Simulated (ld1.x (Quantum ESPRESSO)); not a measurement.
# An ultrasoft potential for fluorine, from input to tests

Do these settings give a usable potential? It is generated, then checked for transferability, scattering, ghosts and hardness.

Method: ld1.x (Quantum ESPRESSO) 7.5, PBEsol, scalar-relativistic.

### 1 Starting point

The settings as typed:

```json
{
  "element": "fluorine (F, Z = 9)",
  "type": "ultrasoft",
  "frozen core": "[He]",
  "valence charge": "7",
  "reference configuration": "2s1.75 2p5.25",
  "partial waves": "2s (bound): rcut 0.45, rcutus 0.55 bohr; 2s channel at 0.05 Ry: rcut 0.45, rcutus 0.55 bohr; 2p (bound): rcut 1.25, rcutus 1.35 bohr; 2p channel at -0.4 Ry: rcut 1.25, rcutus 1.35 bohr; 3d channel at 0.05 Ry: rcut 0.80, rcutus 1.10 bohr; 3d channel at 2.3 Ry: rcut 0.80, rcutus 1.10 bohr",
  "local potential": "all-electron potential smoothed inside 0.55 bohr (lloc = -2)",
  "core correction": "a·sin(br)/r model core, default radius (core density twice the valence density)",
  "augmentation charge": "built from norm-conserving waves at rcut, not smoothed further"
}
```

The nodes and maxima of the atom's own shells, from an earlier all-electron run, set the scale for the radii.

All-electron outer shells of the reference configuration (PBEsol, scalar-relativistic, ld1.x):

```json
{"shell": "1s", "level (eV)": "-661.32", "outermost node (bohr)": "–", "outermost maximum (bohr)": "0.11"}
{"shell": "2s", "level (eV)": "-29.84", "outermost node (bohr)": "0.24", "outermost maximum (bohr)": "0.76"}
{"shell": "2p", "level (eV)": "-11.16", "outermost node (bohr)": "–", "outermost maximum (bohr)": "0.71"}
```

### 2 Generation

F.in reads:

```
 &input
   title='F', zed=9., rel=1, dft='PBESOL', iswitch=3,
   config='[He] 2s1.75 2p5.25 3d-2',
   nld=3, rlderiv=1.50, eminld=-4.0, emaxld=5.0, deld=0.02
 /
 &inputp
   pseudotype=3, tm=.true., lloc=-2, rcloc=0.55,
   nlcc=.true.,
   file_pseudopw='F.UPF', file_wfcaegen='ae.wfc', file_wfcncgen='nc.wfc', file_beta='beta', file_chi='chi', file_wfcusgen='us.wfc'
 /
6
2S  1  0   1.75   0.00  0.45  0.55  0.0
2S  1  0   0.00   0.05  0.45  0.55  0.0
2P  2  1   5.25   0.00  1.25  1.35  0.0
2P  2  1   0.00  -0.40  1.25  1.35  0.0
3D  3  2  -2.00   0.05  0.80  1.10  0.0
3D  3  2  -2.00   2.30  0.80  1.10  0.0
 &test
   configts(1)='2s1.75 2p5.25'
 /
```

Launch:

```console
$ ld1.x < F.in > F.out
```

What the program wrote to F.out (without the banner and most projector matrices):

```text
     Program LD1 v.7.5
     --------------------------- All-electron run ----------------------------

     F
     scalar relativistic calculation

     atomic number is  9.00
     dft =PBESOL   lsd =0 sic =0 latt =0  beta=0.20 tr2=1.0E-14
     Exchange-correlation= PBESOL
                           (   1   4  10   8   0   0   0)
     mesh =1105 r(mesh) =  99.76081 a.u. xmin = -7.00 dx = 0.01250
     1 Ry =  13.60569312 eV, c = 137.03599908

     n l     nl                  e(Ry)          e(Ha)          e(eV)
     1 0     1S 1( 2.00)       -48.6058       -24.3029      -661.3151
     2 0     2S 1( 1.75)        -2.1935        -1.0968       -29.8441
     2 1     2P 1( 5.25)        -0.8204        -0.4102       -11.1617

     final scf error:  6.6E-15 reached in  22 iterations

     Etot =    -198.553059 Ry,     -99.276529 Ha,   -2701.451984 eV

     Ekin =     198.308350 Ry,      99.154175 Ha,    2698.122549 eV
     Encl =    -476.225336 Ry,    -238.112668 Ha,   -6479.375778 eV
     Eh   =      99.132878 Ry,      49.566439 Ha,    1348.771519 eV
     Exc  =     -19.768950 Ry,      -9.884475 Ha,    -268.970273 eV

     normalization and overlap integrals

     s(1S/1S) =  1.000000  <r> =   0.1766  <r2> =    0.0421  r(max) =   0.1139
     s(2S/2S) =  1.000000  <r> =   1.0057  <r2> =    1.2333  r(max) =   0.7617
     s(2P/2P) =  1.000000  <r> =   1.1035  <r2> =    1.6304  r(max) =   0.7066

     ------------------------ End of All-electron run ------------------------

     --------------------- Generating US pseudopotential ---------------------

      Generating local potential from pseudized AE potential:
      Matching radius rcloc =   0.5500
      Enforcing V''(0)=0 (lloc=-2)

      Local pseudo, rcloc= 0.550 Estimated cut-off energy=    96.94 Ry

      Computing core charge for nlcc:

       r > 0.28 : true rho core
       r < 0.28 : rho core = a sin(br)/r    a=  19.31  b=   8.93

      Integrated core pseudo-charge :   0.93

      Wfc   2S  rcut= 0.451  Using Troullier-Martins method
      Wfc-us  2S rcutus= 0.550  Estimated cut-off energy=   135.07 Ry

      Wfc   2S  rcut= 0.451  Using Troullier-Martins method
      Wfc-us  2S rcutus= 0.550  Estimated cut-off energy=   137.82 Ry

      Wfc   2P  rcut= 1.256  Using Troullier-Martins method
      Wfc-us  2P rcutus= 1.354  Estimated cut-off energy=    43.03 Ry

      Wfc   2P  rcut= 1.256  Using Troullier-Martins method
      Wfc-us  2P rcutus= 1.354  Estimated cut-off energy=    45.47 Ry

      Wfc   3D  rcut= 0.801  Using Troullier-Martins method
      Wfc-us  3D rcutus= 1.108  Estimated cut-off energy=    82.53 Ry

      Wfc   3D  rcut= 0.801  Using Troullier-Martins method
      Wfc-us  3D rcutus= 1.108  Estimated cut-off energy=    84.57 Ry

     ------------------- End of pseudopotential generation -------------------

     [... the all-electron block is printed once more ...]


     Computing logarithmic derivative in   1.50538
     Computing logarithmic derivative in   1.50538
     Computing the partial wave expansion
     R is outside the sphere for l=    0 j= 0.00
     R is outside the sphere for l=    0 j= 0.00
     R is outside the sphere for l=    1 j= 0.00
     R is outside the sphere for l=    1 j= 0.00
     R is outside the sphere for l=    2 j= 0.00
     R is outside the sphere for l=    2 j= 0.00

     ---------------------- Testing the pseudopotential ----------------------

     F
     scalar relativistic calculation

     atomic number is  9.00   valence charge is  7.00
     dft =PBESOL   lsd =0 sic =0 latt =0  beta=0.20 tr2=1.0E-14
     mesh =1105 r(mesh) =  99.76081 xmin = -7.00 dx = 0.01250

     n l     nl             e AE (Ry)        e PS (Ry)    De AE-PS (Ry)
     1 0     2S   1( 1.75)       -2.19350       -2.19355        0.00005
     2 1     2P   1( 5.25)       -0.82037       -0.82038        0.00000

     eps = 2.1E-16  iter =  4

     Etot =    -198.553059 Ry,     -99.276529 Ha,   -2701.451984 eV
     Etotps =   -50.088298 Ry,     -25.044149 Ha,    -681.486016 eV

     Ekin =      20.286286 Ry,      10.143143 Ha,     276.008979 eV
     Encl =    -113.916819 Ry,     -56.958410 Ha,   -1549.917282 eV
     Ehrt =      41.909669 Ry,      20.954834 Ha,     570.210094 eV
     Ecxc =     -11.753796 Ry,      -5.876898 Ha,    -159.918541 eV
     (Ecc =      -2.601051 Ry,      -1.300526 Ha,     -35.389102 eV)
     Epseu=      13.386362 Ry,       6.693181 Ha,     182.130734 eV

     ---------------------- End of pseudopotential test ----------------------
```

It took 1.1 s on 1 thread, shared host. (Generation and the later configuration tests together.)

Partial waves on a coarse radial grid (AE all-electron, PS pseudo):

```
r (bohr)   2p AE   2p PS    2s AE   2s PS
   0.068  0.0733  0.0129  -0.4324  0.0384
   0.135  0.2191  0.0501  -0.3915  0.0944
   0.202  0.3782  0.1089  -0.1686  0.1809
   0.270  0.5259  0.1868   0.1064  0.3030
   0.338  0.6492  0.2776   0.3665  0.4517
   0.405  0.7445  0.3739   0.5825  0.6083
   0.473  0.8157  0.4724   0.7535  0.7569
   0.540  0.8632  0.5646   0.8754  0.8754
   0.608  0.8918  0.6482   0.9574  0.9574
   0.675  0.9042  0.7166   1.0037  1.0037
   0.742  0.9041  0.7689   1.0225  1.0225
   0.810  0.8940  0.8043   1.0198  1.0198
   0.878  0.8764  0.8222   1.0005  1.0005
   0.945  0.8536  0.8244   0.9698  0.9698
   1.013  0.8266  0.8134   0.9302  0.9302
   1.080  0.7972  0.7927   0.8857  0.8857
   1.148  0.7658  0.7649   0.8373  0.8373
   1.215  0.7338  0.7339   0.7880  0.7880
   1.283  0.7010  0.7011   0.7376  0.7376
   1.350  0.6687  0.6687   0.6885  0.6885
   1.418  0.6364  0.6364   0.6400  0.6400
   1.485  0.6052  0.6052   0.5939  0.5939
   1.553  0.5743  0.5743   0.5492  0.5492
   1.620  0.5449  0.5449   0.5075  0.5075
   1.688  0.5161  0.5161   0.4675  0.4675
   1.755  0.4887  0.4887   0.4305  0.4305
```

### 3 Transferability test

F.test.in reads:

```
 &input
   title='F', zed=9., rel=1, dft='PBESOL', iswitch=2,
   config='[He] 2s1.75 2p5.25 3d-2'
 /
 &test
   file_pseudo='F.UPF', nconf=8,
   configts(1)='2s1.75 2p5.25',
   configts(2)='2s2 2p5',
   configts(3)='2s2 2p4',
   configts(4)='2s2 2p3',
   configts(5)='2s2 2p5.3',
   configts(6)='2s1 2p6',
   configts(7)='2s2 2p2',
   configts(8)='2s2 2p1'
 /
```

Launch:

```console
$ ld1.x < F.test.in > F.test.out
```

F.test.out, the pseudopotential blocks:

```text
     ---------------------- Testing the pseudopotential ----------------------

     F
     scalar relativistic calculation

     atomic number is  9.00   valence charge is  7.00
     dft =PBESOL   lsd =0 sic =0 latt =0  beta=0.20 tr2=1.0E-14
     mesh =1105 r(mesh) =  99.76081 xmin = -7.00 dx = 0.01250

     n l     nl             e AE (Ry)        e PS (Ry)    De AE-PS (Ry)
     1 0     2S   1( 1.75)       -2.19350       -2.19355        0.00005
     2 1     2P   1( 5.25)       -0.82037       -0.82038        0.00000

     eps = 2.2E-16  iter =  4

     Etot =    -198.553059 Ry,     -99.276529 Ha,   -2701.451984 eV
     Etotps =   -50.088298 Ry,     -25.044149 Ha,    -681.486016 eV

     Ekin =      20.286286 Ry,      10.143143 Ha,     276.008979 eV
     Encl =    -113.916819 Ry,     -56.958410 Ha,   -1549.917282 eV
     Ehrt =      41.909669 Ry,      20.954834 Ha,     570.210094 eV
     Ecxc =     -11.753796 Ry,      -5.876898 Ha,    -159.918541 eV
     (Ecc =      -2.601051 Ry,      -1.300526 Ha,     -35.389102 eV)
     Epseu=      13.386362 Ry,       6.693181 Ha,     182.130734 eV

     ---------------------- End of pseudopotential test ----------------------

     ---------------------- Testing the pseudopotential ----------------------

     F
     scalar relativistic calculation

     atomic number is  9.00   valence charge is  7.00
     dft =PBESOL   lsd =0 sic =0 latt =0  beta=0.20 tr2=1.0E-14
     mesh =1105 r(mesh) =  99.76081 xmin = -7.00 dx = 0.01250

     n l     nl             e AE (Ry)        e PS (Ry)    De AE-PS (Ry)
     1 0     2S   1( 2.00)       -2.18441       -2.18463        0.00022
     2 1     2P   1( 5.00)       -0.81228       -0.81173       -0.00055

     eps = 6.1E-15  iter =  7

     Etot =    -198.896219 Ry,     -99.448109 Ha,   -2706.120914 eV
     Etotps =   -50.431566 Ry,     -25.215783 Ha,    -686.156416 eV
     dEtot_ae =      -0.343160 Ry
     dEtot_ps =      -0.343268 Ry,   Delta E=       0.000108 Ry

     Ekin =      20.027994 Ry,      10.013997 Ha,     272.494737 eV
     Encl =    -113.942549 Ry,     -56.971274 Ha,   -1550.267355 eV
     Ehrt =      41.973628 Ry,      20.986814 Ha,     571.080300 eV
     Ecxc =     -11.770196 Ry,      -5.885098 Ha,    -160.141669 eV
     (Ecc =      -2.601051 Ry,      -1.300526 Ha,     -35.389102 eV)
     Epseu=      13.279557 Ry,       6.639778 Ha,     180.677571 eV

     ---------------------- End of pseudopotential test ----------------------

     ---------------------- Testing the pseudopotential ----------------------

     F
     scalar relativistic calculation

     atomic number is  9.00   valence charge is  7.00
     dft =PBESOL   lsd =0 sic =0 latt =0  beta=0.20 tr2=1.0E-14
     mesh =1105 r(mesh) =  99.76081 xmin = -7.00 dx = 0.01250

     n l     nl             e AE (Ry)        e PS (Ry)    De AE-PS (Ry)
     1 0     2S   1( 2.00)       -3.46782       -3.46785        0.00003
     2 1     2P   1( 4.00)       -2.07413       -2.06906       -0.00507  !

     eps = 1.6E-15  iter =  7

     Etot =    -197.476466 Ry,     -98.738233 Ha,   -2686.804198 eV
     Etotps =   -49.013983 Ry,     -24.506992 Ha,    -666.869216 eV
     dEtot_ae =       1.076592 Ry
     dEtot_ps =       1.074315 Ry,   Delta E=       0.002277 Ry

     Ekin =      18.659082 Ry,       9.329541 Ha,     253.869738 eV
     Encl =    -103.420438 Ry,     -51.710219 Ha,   -1407.106738 eV
     Ehrt =      33.453504 Ry,      16.726752 Ha,     455.158105 eV
     Ecxc =     -10.752758 Ry,      -5.376379 Ha,    -146.298722 eV
     (Ecc =      -2.601051 Ry,      -1.300526 Ha,     -35.389102 eV)
     Epseu=      13.046627 Ry,       6.523313 Ha,     177.508400 eV

     ---------------------- End of pseudopotential test ----------------------

     ---------------------- Testing the pseudopotential ----------------------

     F
     scalar relativistic calculation

     atomic number is  9.00   valence charge is  7.00
     dft =PBESOL   lsd =0 sic =0 latt =0  beta=0.20 tr2=1.0E-14
     mesh =1105 r(mesh) =  99.76081 xmin = -7.00 dx = 0.01250

     n l     nl             e AE (Ry)        e PS (Ry)    De AE-PS (Ry)
     1 0     2S   1( 2.00)       -4.97983       -4.97601       -0.00381
     2 1     2P   1( 3.00)       -3.59242       -3.57347       -0.01895  !

     eps = 9.5E-15  iter =  8

     Etot =    -194.663071 Ry,     -97.331535 Ha,   -2648.526005 eV
     Etotps =   -46.211404 Ry,     -23.105702 Ha,    -628.738183 eV
     dEtot_ae =       3.889988 Ry
     dEtot_ps =       3.876894 Ry,   Delta E=       0.013094 Ry

     Ekin =      16.522073 Ry,       8.261036 Ha,     224.794252 eV
     Encl =     -90.372739 Ry,     -45.186369 Ha,   -1229.583749 eV
     Ehrt =      24.808434 Ry,      12.404217 Ha,     337.535939 eV
     Ecxc =      -9.508499 Ry,      -4.754250 Ha,    -129.369725 eV
     (Ecc =      -2.601051 Ry,      -1.300526 Ha,     -35.389102 eV)
     Epseu=      12.339327 Ry,       6.169664 Ha,     167.885100 eV

     ---------------------- End of pseudopotential test ----------------------

     ---------------------- Testing the pseudopotential ----------------------

     F
     scalar relativistic calculation

     atomic number is  9.00   valence charge is  7.00
     dft =PBESOL   lsd =0 sic =0 latt =0  beta=0.20 tr2=1.0E-14
     mesh =1105 r(mesh) =  99.76081 xmin = -7.00 dx = 0.01250

     n l     nl             e AE (Ry)        e PS (Ry)    De AE-PS (Ry)
     1 0     2S   1( 2.00)       -1.85443       -1.85448        0.00005
     2 1     2P   1( 5.30)       -0.49277       -0.49261       -0.00017

     eps = 2.9E-15  iter =  9

     Etot =    -199.091187 Ry,     -99.545594 Ha,   -2708.773594 eV
     Etotps =   -50.626460 Ry,     -25.313230 Ha,    -688.808080 eV
     dEtot_ae =      -0.538128 Ry
     dEtot_ps =      -0.538162 Ry,   Delta E=       0.000033 Ry

     Ekin =      20.271201 Ry,      10.135600 Ha,     275.803735 eV
     Encl =    -116.527341 Ry,     -58.263670 Ha,   -1585.435237 eV
     Ehrt =      44.354986 Ry,      22.177493 Ha,     603.480330 eV
     Ecxc =     -12.017281 Ry,      -6.008641 Ha,    -163.503440 eV
     (Ecc =      -2.601051 Ry,      -1.300526 Ha,     -35.389102 eV)
     Epseu=      13.291975 Ry,       6.645987 Ha,     180.846531 eV

     ---------------------- End of pseudopotential test ----------------------

     ---------------------- Testing the pseudopotential ----------------------

     F
     scalar relativistic calculation

     atomic number is  9.00   valence charge is  7.00
     dft =PBESOL   lsd =0 sic =0 latt =0  beta=0.20 tr2=1.0E-14
     mesh =1105 r(mesh) =  99.76081 xmin = -7.00 dx = 0.01250

     n l     nl             e AE (Ry)        e PS (Ry)    De AE-PS (Ry)
     1 0     2S   1( 1.00)       -2.22012       -2.21925       -0.00087
     2 1     2P   1( 6.00)       -0.84401       -0.84536        0.00134

     eps = 2.7E-15  iter =  9

     Etot =    -197.522087 Ry,     -98.761043 Ha,   -2687.424895 eV
     Etotps =   -49.058115 Ry,     -24.529058 Ha,    -667.469661 eV
     dEtot_ae =       1.030972 Ry
     dEtot_ps =       1.030183 Ry,   Delta E=       0.000789 Ry

     Ekin =      21.032866 Ry,      10.516433 Ha,     286.166719 eV
     Encl =    -113.852505 Ry,     -56.926253 Ha,   -1549.042249 eV
     Ehrt =      41.726172 Ry,      20.863086 Ha,     567.713491 eV
     Ecxc =     -11.706166 Ry,      -5.853083 Ha,    -159.270508 eV
     (Ecc =      -2.601051 Ry,      -1.300526 Ha,     -35.389102 eV)
     Epseu=      13.741519 Ry,       6.870759 Ha,     186.962887 eV

     ---------------------- End of pseudopotential test ----------------------

     ---------------------- Testing the pseudopotential ----------------------

     F
     scalar relativistic calculation

     atomic number is  9.00   valence charge is  7.00
     dft =PBESOL   lsd =0 sic =0 latt =0  beta=0.20 tr2=1.0E-14
     mesh =1105 r(mesh) =  99.76081 xmin = -7.00 dx = 0.01250

     n l     nl             e AE (Ry)        e PS (Ry)    De AE-PS (Ry)
     1 0     2S   1( 2.00)       -6.68351       -6.66815       -0.01536  !
     2 1     2P   1( 2.00)       -5.33500       -5.28581       -0.04919  !

     eps = 9.2E-15  iter =  9

     Etot =    -190.217225 Ry,     -95.108612 Ha,   -2588.037187 eV
     Etotps =   -41.797756 Ry,     -20.898878 Ha,    -568.687437 eV
     dEtot_ae =       8.335834 Ry
     dEtot_ps =       8.290543 Ry,   Delta E=       0.045291 Ry

     Ekin =      13.769335 Ry,       6.884668 Ha,     187.341347 eV
     Encl =     -75.116875 Ry,     -37.558437 Ha,   -1022.017149 eV
     Ehrt =      16.738039 Ry,       8.369020 Ha,     227.732624 eV
     Ecxc =      -8.106010 Ry,      -4.053005 Ha,    -110.287889 eV
     (Ecc =      -2.601051 Ry,      -1.300526 Ha,     -35.389102 eV)
     Epseu=      10.917755 Ry,       5.458878 Ha,     148.543630 eV

     ---------------------- End of pseudopotential test ----------------------

     ---------------------- Testing the pseudopotential ----------------------

     F
     scalar relativistic calculation

     atomic number is  9.00   valence charge is  7.00
     dft =PBESOL   lsd =0 sic =0 latt =0  beta=0.20 tr2=1.0E-14
     mesh =1105 r(mesh) =  99.76081 xmin = -7.00 dx = 0.01250

     n l     nl             e AE (Ry)        e PS (Ry)    De AE-PS (Ry)
     1 0     2S   1( 2.00)       -8.55411       -8.51420       -0.03992  !
     2 1     2P   1( 1.00)       -7.27887       -7.17459       -0.10428  !

     eps = 8.6E-15  iter =  8

     Etot =    -183.926283 Ry,     -91.963141 Ha,   -2502.444558 eV
     Etotps =   -35.580858 Ry,     -17.790429 Ha,    -484.102239 eV
     dEtot_ae =      14.626776 Ry
     dEtot_ps =      14.507440 Ry,   Delta E=       0.119336 Ry

     Ekin =      10.555764 Ry,       5.277882 Ha,     143.618488 eV
     Encl =     -57.890310 Ry,     -28.945155 Ha,    -787.637799 eV
     Ehrt =       9.789350 Ry,       4.894675 Ha,     133.190895 eV
     Ecxc =      -6.609358 Ry,      -3.304679 Ha,     -89.924890 eV
     (Ecc =      -2.601051 Ry,      -1.300526 Ha,     -35.389102 eV)
     Epseu=       8.573695 Ry,       4.286848 Ha,     116.651068 eV

     ---------------------- End of pseudopotential test ----------------------
```

The tests as a table, with energies relative to 2s1.75 2p5.25.

| valence configuration | charge | ΔE all-electron (eV) | error AE − PS (meV) |
| --- | --- | --- | --- |
| 2s2 2p5 | 0 | -4.669 | +1.5 |
| 2s2 2p4 | +1 | 14.648 | +31 |
| 2s2 2p3 | +2 | 52.926 | +178 |
| 2s2 2p5.3 | -0.3 | -7.322 | +0.4 |
| 2s1 2p6 | 0 | 14.027 | +11 |
| 2s2 2p2 | +3 | 113.415 | +616 |
| 2s2 2p1 | +4 | 199.007 | +1624 |

### 4 Logarithmic derivatives

Taken from the files of the generation run. The phase is arctan(r·u′/u) with u = r·R, unwrapped, with energies in Ry. A pole is an energy at which the radial function vanishes at the test radius. The pseudo phase is shifted by a multiple of π to meet the all-electron one at the reference energy. Levels narrower than the energy grid can be missing from the poles. Left out: d, where the overlap operator is not positive , so their phases aren't trusted. The last column is the largest difference on the grid between −1 and +1 Ry.

| channel | radius (bohr) | reference (Ry) | poles AE | poles PS | window around the reference with phases within 0.05 rad (Ry) | largest difference near zero (rad) |
| --- | --- | --- | --- | --- | --- | --- |
| s | 1.50 | -2.19 | -0.85 | -0.85 | the whole range | 0.000 |
| p | 1.50 | -0.82 | 0.46 | 0.46 | the whole range | 0.000 |

Phases (rad) along the scan:

```
E (Ry)    p AE    p PS    s AE    s PS
 -4.00   1.190   1.191   0.977   0.977
 -3.52   1.151   1.151   0.781   0.780
 -3.04   1.093   1.093   0.327   0.327
 -2.56   1.004   1.004  -0.544  -0.544
 -2.08   0.844   0.844  -1.141  -1.141
 -1.60   0.489   0.489  -1.394  -1.394
 -1.12  -0.323  -0.324  -1.522  -1.522
 -0.64  -1.070  -1.070  -1.601  -1.601
 -0.16  -1.387  -1.387  -1.658  -1.658
  0.32  -1.539  -1.540  -1.703  -1.703
  0.80  -1.632  -1.632  -1.742  -1.742
  1.28  -1.699  -1.699  -1.779  -1.779
  1.76  -1.754  -1.755  -1.816  -1.816
  2.24  -1.805  -1.806  -1.855  -1.855
  2.72  -1.857  -1.859  -1.898  -1.898
  3.20  -1.915  -1.918  -1.948  -1.948
  3.68  -1.982  -1.987  -2.010  -2.008
  4.16  -2.068  -2.076  -2.087  -2.086
  4.64  -2.183  -2.198  -2.191  -2.188
```

### 5 Plane-wave convergence, by spherical Bessel functions

This step uses the generator's waves and projectors in a separate script. Basis: spherical Bessel functions vanishing at 20 bohr, q² up to the cutoff; potential fixed at the reference.

No cutoffs are read. The overlap operator is not positive in d (lowest eigenvalue -10.423), so the test is not defined there. The ghost test is not conclusive.

### 6 Results

```
                                                quantity                   value
                                                 cutoffs          not determined
                                            bound ghosts          not determined
                            largest test error (AE − PS)  +1624 meV, for 2s2 2p1
largest phase difference near zero energy, channels read               0.000 rad
         lowest eigenvalue of the overlap (Bessel basis)             -10.423 (d)
```

What this shows: The overlap operator is not positive definite in d, so a plane-wave run would break down once the basis is large enough. By total energies transferability is poor: the largest error is 1624 meV on 199.0 eV, for 2s2 2p1. That test lies far up in energy; among those under 40 eV, nearer to bonding, the largest error is 31 meV. No cutoffs are read. Ghosts could not be judged. Near zero energy the phases of the channels with partial waves that could be evaluated agree within 0.001 rad. These are tests on the free atom; a crystal test is still owed.
